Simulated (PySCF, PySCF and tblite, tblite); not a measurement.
# 2,2-dimethyl-1,3-propanediamine (C5H14N2): a scan of pyramidal angle, part 2 of 3

PySCF and tblite. Atoms count from 0.

## 8. Shieldings, coordinate held at 26.8: revPBE/pcSseg-1

The job: settings as JSON, then the geometry in Å.

```
{"job": {"kind": "nmr", "xc": "revPBE", "basis": "pcSseg-1", "every": 1, "pop": false}, "charge": 0, "multiplicity": 1}
C     -0.605224     0.693299     1.272208
C      0.004745     0.456260    -0.111028
C      0.046137     1.781855    -0.876061
C      1.457698    -0.076780     0.027815
N      1.638246    -1.278080     0.790205
C     -0.852390    -0.533438    -0.923240
N     -0.998511    -1.828332    -0.270933
H     -0.054797     1.473803     1.793394
H     -0.563403    -0.210617     1.875483
H     -1.644670     1.006328     1.185625
H      0.474720     1.640050    -1.865956
H     -0.956007     2.191510    -0.990398
H      0.654146     2.508663    -0.342082
H      1.845696    -0.264904    -0.978817
H      2.071440     0.705141     0.484825
H      1.572306    -1.171682     1.789405
H      1.118465    -2.066871     0.437178
H     -1.826508    -0.056249    -1.133426
H     -0.358574    -0.711168    -1.883383
H     -1.479042    -2.472863    -0.889430
H     -1.561357    -1.733380     0.567818
```

Log:

```text
coarse grid: 16240 points
cycle   1  E = -308.1319972849  dE =  4.156e-01  |g| = 7.343e-01  |ddm| = 3.875e+00
cycle   2  E = -307.9127125699  dE =  2.193e-01  |g| = 1.199e+00  |ddm| = 2.074e+00
cycle   3  E = -308.2688941579  dE = -3.562e-01  |g| = 9.442e-02  |ddm| = 1.404e+00
cycle   4  E = -308.2705126618  dE = -1.619e-03  |g| = 4.086e-02  |ddm| = 1.295e-01
cycle   5  E = -308.2708853774  dE = -3.727e-04  |g| = 7.727e-03  |ddm| = 3.940e-02
cycle   6  E = -308.2708971289  dE = -1.175e-05  |g| = 2.740e-03  |ddm| = 8.645e-03
cycle   7  E = -308.2708986469  dE = -1.518e-06  |g| = 7.405e-04  |ddm| = 2.799e-03
final grid: 153232 points
cycle   8  E = -308.3141739751  dE = -1.260e-04  |g| = 1.763e-02  |ddm| = 7.595e-02
cycle   9  E = -308.3140534129  dE =  1.206e-04  |g| = 2.824e-02  |ddm| = 4.311e-02
cycle  10  E = -308.3142508177  dE = -1.974e-04  |g| = 1.779e-03  |ddm| = 2.802e-02
cycle  11  E = -308.3142514318  dE = -6.142e-07  |g| = 6.708e-04  |ddm| = 2.437e-03
cycle  12  E = -308.3142515311  dE = -9.932e-08  |g| = 9.760e-05  |ddm| = 5.549e-04
cycle  13  E = -308.3142515324  dE = -1.289e-09  |g| = 5.937e-05  |ddm| = 1.370e-04
cycle  14  E = -308.3142515332  dE = -7.221e-10  |g| = 1.031e-05  |ddm| = 5.895e-05
converged SCF energy = -308.3142515332

GIAO shielding tensors (ppm)
atom      isotropic    diamagn.    paramagn.     s11        s22        s33       span
  0 C      161.257     248.712     -87.455    142.820    159.376    181.573     38.753
  1 C      144.140     247.409    -103.269    139.433    144.835    148.152      8.720
  2 C      153.959     247.042     -93.083    135.546    140.742    185.590     50.044
  3 C      119.196     242.971    -123.775     89.812    120.954    146.822     57.010
  4 N      228.205     316.767     -88.562    194.875    227.216    262.523     67.648
  5 C      119.687     245.971    -126.284     99.300    119.219    140.542     41.242
  6 N      221.172     312.837     -91.665    194.843    226.772    241.899     47.056
  7 H       31.219      32.302      -1.084     27.742     28.572     37.342      9.600
  8 H       29.788      33.407      -3.619     26.485     28.930     33.950      7.465
  9 H       31.262      32.332      -1.071     27.948     28.730     37.107      9.160
 10 H       31.064      31.248      -0.184     27.320     28.770     37.102      9.782
 11 H       31.058      31.283      -0.225     27.472     28.693     37.009      9.536
 12 H       31.197      31.370      -0.173     27.684     28.663     37.245      9.562
 13 H       28.389      31.063      -2.674     22.983     29.841     32.344      9.361
 14 H       29.055      31.369      -2.314     23.102     30.358     33.704     10.602
 15 H       30.922      32.845      -1.922     24.997     28.926     38.844     13.847
 16 H       29.188      32.721      -3.534     20.718     28.278     38.568     17.850
 17 H       28.314      32.372      -4.058     22.124     29.624     33.194     11.071
 18 H       28.824      32.512      -3.688     25.269     29.494     31.710      6.442
 19 H       31.007      30.248       0.759     23.734     28.112     41.176     17.442
 20 H       31.317      32.810      -1.492     23.856     32.400     37.696     13.840
```

It took 39 s on 1 thread of Arm Neoverse V2, shared host; peak memory 0.7 GiB.

Key values: HOMO -4.21 eV, LUMO 0.48 eV; dipole 2.25 D.

## 9. Shieldings, coordinate held at -26.7: revPBE/pcSseg-1

The job: settings as JSON, then the geometry in Å.

```
{"job": {"kind": "nmr", "xc": "revPBE", "basis": "pcSseg-1", "every": 1, "pop": false}, "charge": 0, "multiplicity": 1}
C     -0.674717     0.714375     1.259276
C     -0.010709     0.459892    -0.094717
C      0.056581     1.772237    -0.882705
C      1.425359    -0.053430     0.120642
N      1.455462    -1.205283     0.983035
C     -0.832389    -0.540575    -0.931643
N     -1.027375    -1.825241    -0.272012
H     -0.188532     1.549411     1.757753
H     -0.571310    -0.160531     1.893542
H     -1.728691     0.954613     1.131903
H      0.522533     1.616604    -1.853577
H     -0.942024     2.173078    -1.042211
H      0.639047     2.511736    -0.338716
H      1.873916    -0.237020    -0.876382
H      2.013137     0.738220     0.598831
H      2.376325    -1.529829     1.230428
H      0.817477    -1.934258     0.697139
H     -1.789975    -0.057459    -1.194857
H     -0.296190    -0.735120    -1.866008
H     -1.510329    -2.462124    -0.896831
H     -1.604283    -1.704567     0.553680
```

Log:

```text
coarse grid: 16240 points
cycle   1  E = -308.1338152556  dE =  4.228e-01  |g| = 7.333e-01  |ddm| = 3.887e+00
cycle   2  E = -307.9043161603  dE =  2.295e-01  |g| = 1.216e+00  |ddm| = 2.114e+00
cycle   3  E = -308.2694542691  dE = -3.651e-01  |g| = 9.951e-02  |ddm| = 1.452e+00
cycle   4  E = -308.2713115312  dE = -1.857e-03  |g| = 4.159e-02  |ddm| = 1.346e-01
cycle   5  E = -308.2717005572  dE = -3.890e-04  |g| = 6.899e-03  |ddm| = 3.857e-02
cycle   6  E = -308.2717107192  dE = -1.016e-05  |g| = 1.838e-03  |ddm| = 7.888e-03
cycle   7  E = -308.2717114207  dE = -7.015e-07  |g| = 6.903e-04  |ddm| = 2.311e-03
final grid: 153232 points
cycle   8  E = -308.3146843298  dE = -1.216e-04  |g| = 1.705e-02  |ddm| = 7.389e-02
cycle   9  E = -308.3145675386  dE =  1.168e-04  |g| = 2.762e-02  |ddm| = 4.200e-02
cycle  10  E = -308.3147559854  dE = -1.884e-04  |g| = 1.884e-03  |ddm| = 2.771e-02
cycle  11  E = -308.3147566959  dE = -7.105e-07  |g| = 6.245e-04  |ddm| = 2.458e-03
cycle  12  E = -308.3147567838  dE = -8.784e-08  |g| = 8.684e-05  |ddm| = 5.470e-04
cycle  13  E = -308.3147567850  dE = -1.235e-09  |g| = 4.481e-05  |ddm| = 1.143e-04
cycle  14  E = -308.3147567854  dE = -4.071e-10  |g| = 1.304e-05  |ddm| = 4.641e-05
converged SCF energy = -308.3147567854

GIAO shielding tensors (ppm)
atom      isotropic    diamagn.    paramagn.     s11        s22        s33       span
  0 C      160.674     247.627     -86.952    141.440    158.480    182.103     40.663
  1 C      144.131     245.452    -101.321    140.977    144.970    146.446      5.469
  2 C      152.558     246.445     -93.887    131.442    139.593    186.639     55.197
  3 C      121.037     243.658    -122.621    105.275    116.731    141.105     35.830
  4 N      230.231     314.935     -84.704    185.992    236.694    268.007     82.015
  5 C      119.459     245.402    -125.943     99.931    117.814    140.632     40.700
  6 N      220.843     313.189     -92.346    194.094    226.387    242.047     47.953
  7 H       31.077      31.408      -0.330     27.500     28.362     37.370      9.870
  8 H       28.794      31.533      -2.739     24.627     28.796     32.959      8.332
  9 H       31.340      31.948      -0.608     27.816     29.172     37.032      9.216
 10 H       30.955      30.918       0.037     27.317     28.611     36.938      9.621
 11 H       30.937      31.031      -0.094     27.479     28.519     36.812      9.333
 12 H       31.119      30.967       0.151     27.529     28.499     37.329      9.800
 13 H       27.938      31.363      -3.425     23.117     28.566     32.131      9.014
 14 H       28.902      31.468      -2.566     24.304     29.329     33.073      8.769
 15 H       31.560      30.611       0.949     23.889     28.102     42.688     18.800
 16 H       27.968      32.347      -4.379     16.562     28.674     38.669     22.108
 17 H       28.473      32.155      -3.682     22.424     29.861     33.133     10.709
 18 H       28.851      32.031      -3.180     25.110     29.533     31.909      6.798
 19 H       30.950      29.999       0.952     23.656     27.884     41.311     17.655
 20 H       31.060      32.403      -1.343     23.867     32.011     37.301     13.434
```

Wall time 37 s (1 thread of Arm Neoverse V2, shared host); peak memory 0.7 GiB.

This run: HOMO -4.34 eV, LUMO 0.56 eV; dipole 1.47 D.

## 10. Shieldings, coordinate held at 36.4: revPBE/pcSseg-1

The job: settings as JSON, then the geometry in Å.

```
{"job": {"kind": "nmr", "xc": "revPBE", "basis": "pcSseg-1", "every": 1, "pop": false}, "charge": 0, "multiplicity": 1}
C     -0.590255     0.691859     1.281246
C      0.015495     0.450406    -0.103585
C      0.044664     1.775617    -0.870567
C      1.471004    -0.068989     0.022389
N      1.674913    -1.293261     0.766369
C     -0.841835    -0.543604    -0.911228
N     -0.986927    -1.833246    -0.247174
H     -0.024145     1.458842     1.806273
H     -0.575434    -0.214219     1.883022
H     -1.621805     1.028755     1.192249
H      0.467687     1.634895    -1.862781
H     -0.960128     2.179647    -0.980087
H      0.650613     2.506934    -0.340819
H      1.861302    -0.236820    -0.986485
H      2.080421     0.711502     0.488858
H      1.439767    -1.153675     1.743404
H      1.049288    -2.007039     0.401508
H     -1.815903    -0.069169    -1.125065
H     -0.346841    -0.726128    -1.869834
H     -1.432225    -2.496863    -0.871226
H     -1.578738    -1.739598     0.571614
```

Log:

```text
coarse grid: 16240 points
cycle   1  E = -308.1392167751  dE =  3.999e-01  |g| = 7.217e-01  |ddm| = 3.865e+00
cycle   2  E = -307.9355722592  dE =  2.036e-01  |g| = 1.163e+00  |ddm| = 2.006e+00
cycle   3  E = -308.2722356073  dE = -3.367e-01  |g| = 9.116e-02  |ddm| = 1.337e+00
cycle   4  E = -308.2737173446  dE = -1.482e-03  |g| = 3.984e-02  |ddm| = 1.238e-01
cycle   5  E = -308.2740704182  dE = -3.531e-04  |g| = 7.669e-03  |ddm| = 3.857e-02
cycle   6  E = -308.2740817955  dE = -1.138e-05  |g| = 2.825e-03  |ddm| = 8.210e-03
cycle   7  E = -308.2740834125  dE = -1.617e-06  |g| = 7.013e-04  |ddm| = 2.862e-03
final grid: 153232 points
cycle   8  E = -308.3167945015  dE = -1.287e-04  |g| = 1.731e-02  |ddm| = 7.800e-02
cycle   9  E = -308.3166794953  dE =  1.150e-04  |g| = 2.751e-02  |ddm| = 4.225e-02
cycle  10  E = -308.3168693212  dE = -1.898e-04  |g| = 1.766e-03  |ddm| = 2.747e-02
cycle  11  E = -308.3168699169  dE = -5.957e-07  |g| = 7.011e-04  |ddm| = 2.486e-03
cycle  12  E = -308.3168700235  dE = -1.066e-07  |g| = 1.052e-04  |ddm| = 5.647e-04
cycle  13  E = -308.3168700249  dE = -1.381e-09  |g| = 6.792e-05  |ddm| = 1.587e-04
cycle  14  E = -308.3168700259  dE = -9.660e-10  |g| = 9.037e-06  |ddm| = 6.871e-05
converged SCF energy = -308.3168700259

GIAO shielding tensors (ppm)
atom      isotropic    diamagn.    paramagn.     s11        s22        s33       span
  0 C      161.570     248.841     -87.271    142.911    159.945    181.853     38.942
  1 C      144.495     247.575    -103.080    139.942    144.748    148.795      8.853
  2 C      153.435     247.157     -93.721    135.714    138.964    185.628     49.914
  3 C      118.285     243.674    -125.389     90.807    118.860    145.189     54.382
  4 N      221.539     317.521     -95.982    200.349    215.497    248.770     48.422
  5 C      120.264     246.184    -125.921     99.265    119.910    141.616     42.352
  6 N      221.134     313.059     -91.924    195.315    227.246    240.842     45.528
  7 H       31.171      32.273      -1.102     27.713     28.480     37.320      9.607
  8 H       29.891      33.448      -3.557     26.517     29.001     34.156      7.639
  9 H       31.233      32.350      -1.118     28.025     28.591     37.082      9.057
 10 H       31.050      31.317      -0.267     27.318     28.757     37.076      9.758
 11 H       31.076      31.375      -0.299     27.502     28.703     37.023      9.522
 12 H       31.145      31.393      -0.248     27.673     28.612     37.150      9.478
 13 H       28.579      31.347      -2.768     23.576     29.796     32.367      8.791
 14 H       29.081      31.553      -2.472     23.379     30.145     33.718     10.338
 15 H       31.132      33.167      -2.035     25.392     30.066     37.937     12.545
 16 H       28.360      32.598      -4.238     19.438     27.544     38.099     18.661
 17 H       28.343      32.404      -4.061     22.127     29.680     33.223     11.096
 18 H       28.814      32.574      -3.761     25.232     29.506     31.703      6.471
 19 H       30.928      30.274       0.654     23.680     28.016     41.087     17.408
 20 H       31.301      32.731      -1.431     23.850     32.135     37.916     14.066
```

It took 41 s on 1 thread of Arm Neoverse V2, shared host; peak memory 0.7 GiB.

Key values: HOMO -4.43 eV, LUMO 0.41 eV; dipole 2.76 D.

## 11. Shieldings, coordinate held at 14.1: revPBE/pcSseg-1

The job: settings as JSON, then the geometry in Å.

```
{"job": {"kind": "nmr", "xc": "revPBE", "basis": "pcSseg-1", "every": 1, "pop": false}, "charge": 0, "multiplicity": 1}
C     -0.624431     0.695750     1.266345
C     -0.007990     0.458826    -0.113063
C      0.048161     1.780964    -0.881777
C      1.442559    -0.082569     0.041565
N      1.590632    -1.268541     0.818227
C     -0.862417    -0.525836    -0.932208
N     -1.014070    -1.824494    -0.291325
H     -0.081986     1.481797     1.787156
H     -0.572403    -0.207958     1.868667
H     -1.666189     0.999349     1.177140
H      0.477403     1.630076    -1.869999
H     -0.949049     2.199817    -1.001558
H      0.661420     2.504472    -0.349876
H      1.834677    -0.273535    -0.964640
H      2.052606     0.703142     0.496372
H      1.740084    -1.200598     1.804155
H      1.185909    -2.111005     0.460108
H     -1.834526    -0.045039    -1.143926
H     -0.365961    -0.698105    -1.891971
H     -1.529513    -2.449762    -0.901633
H     -1.546325    -1.727994     0.566714
```

Log:

```text
coarse grid: 16240 points
cycle   1  E = -308.1232999705  dE =  4.350e-01  |g| = 7.458e-01  |ddm| = 3.887e+00
cycle   2  E = -307.8880693598  dE =  2.352e-01  |g| = 1.234e+00  |ddm| = 2.135e+00
cycle   3  E = -308.2637429799  dE = -3.757e-01  |g| = 9.667e-02  |ddm| = 1.469e+00
cycle   4  E = -308.2654712792  dE = -1.728e-03  |g| = 4.172e-02  |ddm| = 1.350e-01
cycle   5  E = -308.2658617752  dE = -3.905e-04  |g| = 7.549e-03  |ddm| = 3.978e-02
cycle   6  E = -308.2658730292  dE = -1.125e-05  |g| = 2.721e-03  |ddm| = 8.865e-03
cycle   7  E = -308.2658745445  dE = -1.515e-06  |g| = 7.605e-04  |ddm| = 2.856e-03
final grid: 153232 points
cycle   8  E = -308.3097780927  dE = -1.201e-04  |g| = 1.797e-02  |ddm| = 7.448e-02
cycle   9  E = -308.3096523660  dE =  1.257e-04  |g| = 2.893e-02  |ddm| = 4.406e-02
cycle  10  E = -308.3098569538  dE = -2.046e-04  |g| = 1.834e-03  |ddm| = 2.870e-02
cycle  11  E = -308.3098576192  dE = -6.654e-07  |g| = 6.524e-04  |ddm| = 2.521e-03
cycle  12  E = -308.3098577145  dE = -9.533e-08  |g| = 9.800e-05  |ddm| = 5.803e-04
cycle  13  E = -308.3098577160  dE = -1.450e-09  |g| = 5.397e-05  |ddm| = 1.284e-04
cycle  14  E = -308.3098577166  dE = -5.955e-10  |g| = 1.221e-05  |ddm| = 5.303e-05
converged SCF energy = -308.3098577166

GIAO shielding tensors (ppm)
atom      isotropic    diamagn.    paramagn.     s11        s22        s33       span
  0 C      160.984     248.423     -87.439    142.391    159.134    181.427     39.036
  1 C      143.567     247.141    -103.575    138.410    145.131    147.159      8.749
  2 C      154.442     246.954     -92.512    135.428    142.118    185.780     50.352
  3 C      120.097     242.505    -122.408     89.001    122.667    148.623     59.621
  4 N      236.796     316.575     -79.779    191.081    241.786    277.519     86.438
  5 C      119.446     245.724    -126.277     99.837    118.576    139.927     40.090
  6 N      221.321     312.594     -91.273    194.571    226.167    243.225     48.655
  7 H       31.262      32.230      -0.969     27.767     28.636     37.382      9.614
  8 H       29.589      33.070      -3.481     26.333     28.791     33.642      7.309
  9 H       31.305      32.246      -0.941     27.892     28.856     37.167      9.275
 10 H       31.088      31.212      -0.124     27.356     28.799     37.111      9.755
 11 H       31.054      31.217      -0.163     27.457     28.679     37.027      9.570
 12 H       31.262      31.352      -0.090     27.724     28.694     37.368      9.644
 13 H       28.201      30.858      -2.657     22.369     29.898     32.336      9.966
 14 H       29.079      31.309      -2.231     23.008     30.582     33.646     10.639
 15 H       30.811      32.483      -1.672     24.562     27.845     40.026     15.465
 16 H       29.914      32.664      -2.750     21.413     28.886     39.444     18.032
 17 H       28.305      32.315      -4.009     22.149     29.594     33.173     11.024
 18 H       28.851      32.424      -3.573     25.309     29.498     31.745      6.435
 19 H       31.095      30.187       0.909     23.792     28.205     41.289     17.497
 20 H       31.291      32.793      -1.502     23.796     32.610     37.466     13.670
```

Run time: 41 s. Hardware: 1 thread of Arm Neoverse V2, shared host; peak memory 0.71 GiB.

In short: HOMO -4.06 eV, LUMO 0.57 eV; dipole 1.64 D.

## 12. Shieldings, coordinate held at -13.9: revPBE/pcSseg-1

The job: settings as JSON, then the geometry in Å.

```
{"job": {"kind": "nmr", "xc": "revPBE", "basis": "pcSseg-1", "every": 1, "pop": false}, "charge": 0, "multiplicity": 1}
C     -0.659559     0.702583     1.259615
C     -0.006647     0.458807    -0.101623
C      0.048597     1.775087    -0.883824
C      1.435377    -0.052077     0.099368
N      1.476815    -1.238209     0.894367
C     -0.829383    -0.544272    -0.934436
N     -1.049428    -1.816593    -0.258583
H     -0.173934     1.537743     1.759067
H     -0.546525    -0.177121     1.886425
H     -1.716282     0.937766     1.144770
H      0.500834     1.623317    -1.861861
H     -0.952216     2.177275    -1.027802
H      0.639245     2.512270    -0.344987
H      1.886649    -0.185011    -0.907156
H      2.013175     0.724971     0.611409
H      2.314760    -1.469851     1.387219
H      0.830321    -1.965990     0.653879
H     -1.778042    -0.054848    -1.218426
H     -0.281681    -0.759314    -1.857224
H     -1.518288    -2.461543    -0.885635
H     -1.647163    -1.681108     0.549676
```

Log:

```text
coarse grid: 16240 points
cycle   1  E = -308.1275989750  dE =  4.383e-01  |g| = 7.403e-01  |ddm| = 3.893e+00
cycle   2  E = -307.8922932172  dE =  2.353e-01  |g| = 1.231e+00  |ddm| = 2.137e+00
cycle   3  E = -308.2653428530  dE = -3.730e-01  |g| = 9.843e-02  |ddm| = 1.481e+00
cycle   4  E = -308.2671732164  dE = -1.830e-03  |g| = 4.157e-02  |ddm| = 1.359e-01
cycle   5  E = -308.2675626096  dE = -3.894e-04  |g| = 6.845e-03  |ddm| = 3.827e-02
cycle   6  E = -308.2675724759  dE = -9.866e-06  |g| = 2.030e-03  |ddm| = 8.057e-03
final grid: 153232 points
cycle   7  E = -308.3110622165  dE = -1.166e-04  |g| = 1.712e-02  |ddm| = 7.231e-02
cycle   8  E = -308.3109412042  dE =  1.210e-04  |g| = 2.779e-02  |ddm| = 4.348e-02
cycle   9  E = -308.3111357189  dE = -1.945e-04  |g| = 1.716e-03  |ddm| = 2.839e-02
cycle  10  E = -308.3111363036  dE = -5.847e-07  |g| = 6.096e-04  |ddm| = 2.310e-03
cycle  11  E = -308.3111363891  dE = -8.550e-08  |g| = 7.019e-05  |ddm| = 5.084e-04
cycle  12  E = -308.3111363900  dE = -9.627e-10  |g| = 2.838e-05  |ddm| = 9.265e-05
converged SCF energy = -308.3111363900

GIAO shielding tensors (ppm)
atom      isotropic    diamagn.    paramagn.     s11        s22        s33       span
  0 C      160.527     247.750     -87.223    141.348    157.780    182.454     41.106
  1 C      143.985     245.746    -101.761    139.829    145.022    147.103      7.274
  2 C      153.150     246.446     -93.297    132.220    140.656    186.573     54.352
  3 C      120.770     242.859    -122.089    101.453    118.377    142.481     41.029
  4 N      239.210     316.429     -77.219    185.326    255.104    277.201     91.875
  5 C      119.871     245.472    -125.601     99.641    118.943    141.030     41.389
  6 N      220.847     313.062     -92.214    194.151    226.145    242.246     48.095
  7 H       31.121      31.551      -0.430     27.537     28.429     37.396      9.859
  8 H       28.786      31.701      -2.916     24.904     28.636     32.818      7.914
  9 H       31.323      32.021      -0.698     27.738     29.238     36.994      9.256
 10 H       30.942      30.880       0.062     27.278     28.626     36.921      9.643
 11 H       30.948      31.033      -0.085     27.445     28.540     36.859      9.415
 12 H       31.165      30.970       0.195     27.558     28.510     37.428      9.870
 13 H       27.759      30.830      -3.071     22.421     28.603     32.254      9.833
 14 H       28.934      31.449      -2.514     24.462     29.383     32.959      8.497
 15 H       31.479      31.266       0.213     23.915     27.481     43.040     19.125
 16 H       28.146      32.641      -4.495     16.526     28.619     39.293     22.767
 17 H       28.473      32.132      -3.660     22.310     29.897     33.211     10.901
 18 H       28.833      32.012      -3.178     25.167     29.448     31.885      6.718
 19 H       30.975      30.011       0.964     23.671     27.941     41.312     17.641
 20 H       31.076      32.402      -1.326     23.824     32.012     37.391     13.567
```

It took 36 s on 1 thread of Arm Neoverse V2, shared host; peak memory 0.71 GiB.

This run: HOMO -4.12 eV, LUMO 0.58 eV; dipole 1.21 D.

(Continued in part 3 of 3.)
